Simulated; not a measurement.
# Sb3S: which structure is lowest, part 4 of 4

Aim: relax 2 candidate structures of Sb3S by the same steps and rank them by energy.

DFT PBE, scalar-relativistic, plane waves, PAW. Earlier steps stand in the parts before.

## 9. Changing settings: mp_grid.shift [0.5, 0.5, 0.5]

Contents of input.yaml:

```yaml
crystal:
  lattice:
    - [6.571171971, 0.0, 0.0]
    - [-3.2855859855, 5.6908018595, 0.0]
    - [0.0, 0.0, 5.3876395693]
  atoms:
    - { symbol: Sb, position: [0.8413173489, 0.6826346977, 0.25] }
    - { symbol: Sb, position: [0.1586826511, 0.8413173489, 0.75] }
    - { symbol: Sb, position: [0.3173653023, 0.1586826511, 0.25] }
    - { symbol: Sb, position: [0.1586826511, 0.3173653023, 0.75] }
    - { symbol: Sb, position: [0.8413173489, 0.1586826511, 0.25] }
    - { symbol: Sb, position: [0.6826346977, 0.8413173489, 0.75] }
    - { symbol: S, position: [0.3333333333, 0.6666666667, 0.25] }
    - { symbol: S, position: [0.6666666667, 0.3333333333, 0.75] }
basis:
  ecutwfc: 420
kpoints:
  mp_grid: { grid: [6, 6, 8], shift: [0.5, 0.5, 0.5] }
hamiltonian:
  xc: pbe
scf:
  occupations: { method: gaussian, width: 0.1 }
output:
  forces: true
  eigenvalues: true
  stress: true
```

Command:

```bash
dft run input.yaml --threads 1 --pin off --max-ram 2560MiB --backend cpu --events-out ev --progress --plain --runs-dir out
```

What it wrote, cut to the lines that bear on the results:

```text
Warning: crystal.symmetry: narrowed to the stabiliser of the k-point mesh — unitary ops 24 → 8; excluded 16 operations that carry a point of the 6×6×8 mesh (shift [0.5, 0.5, 0.5]) off the mesh (the run samples exactly the mesh kpoints.mp_grid names, as under crystal.symmetry.detect: [...]
Warning: RAYON_NUM_THREADS=1 ignored (pool sized by the plan → 1); use --threads N
[...]
Pseudopotentials: kind: paw
Pseudopotential: Sb, paw, valence charge 15, recommended cutoff 420 eV (normal), Sb.paw
Pseudopotential: S, paw, valence charge 6, recommended cutoff 420 eV (normal), S.paw
[...]
  atom   2  Sb    -0.05006452     0.02890476     0.00000000
  atom   3  Sb    -0.03991483    -0.03292973     0.00000000
  atom   4  Sb    -0.00856057    -0.05103212     0.00000000
  atom   5  Sb     0.05006452    -0.02890476     0.00000000
  atom   6  Sb     0.03991483     0.03292973     0.00000000
  atom   7  S      0.00418806    -0.00241798     0.00000000
  atom   8  S     -0.00418806     0.00241798     0.00000000
[...]
--- Stress (GPa, compression-positive) ---
       -0.437911       0.206109       0.000000
        0.206109      -0.199917       0.000000
        0.000000       0.000000       0.646733
  P = ⅓ Tr σ = 0.0030 GPa (0.030 kbar)
--- Band table (eV; the first three rows and the last of 48) ---
[...]
```

It took 26 s on 1 thread of Intel Xeon Platinum 8488C (Sapphire Rapids), shared host; peak memory 0.73 GiB.

```tsv
run	ending	energy change	pressure (GPa)	gap (eV)	force (eV/Å)	cycles	time
step 8	converged	0	0.0	0.00	0.00	-	3.3 min
variant	converged	+2.1 meV/atom	0.0	0.00	0.06	7	26 s
```

Changing the k-point mesh moves the energy by +2.1 meV/atom, and the largest force goes from 0.00 to 0.06 eV/Å. Sampling errors of the energy have no fixed sign.

## 10. Ranking

This closing draws on all 4 parts.

Formation energies count from the elements, computed with the same settings in runs not shown here.

| candidate | start | space group at the end | atoms | volume (Å³/atom) | energy above the lowest (meV/atom) | gap on the mesh (eV) | formation energy (eV/atom) |
| --- | --- | --- | --- | --- | --- | --- | --- |
| B | Ni3Sn (D0_19) type (P6_3/mmc, No. 194) | P6_3/mmc | 8 | 25.18 | 0.0 | 0.00 | +0.327 |
| A | Cu3Au (L1_2) type (Pm-3m, No. 221) | Pm-3m | 4 | 24.64 | 106.5 | 0.00 | +0.434 |

**Reading.** B (P6_3/mmc) is lowest, 107 meV/atom under A. Other structures, not tried here, may lie lower. The lowest formation energy here, +0.33 eV/atom, is positive, so the elements lie lower than the structures tried; another structure of the compound can lie lower. The runs treat Sb without spin-orbit coupling. Spin polarisation is off in the runs that give these values; a magnetic solution could lie lower.
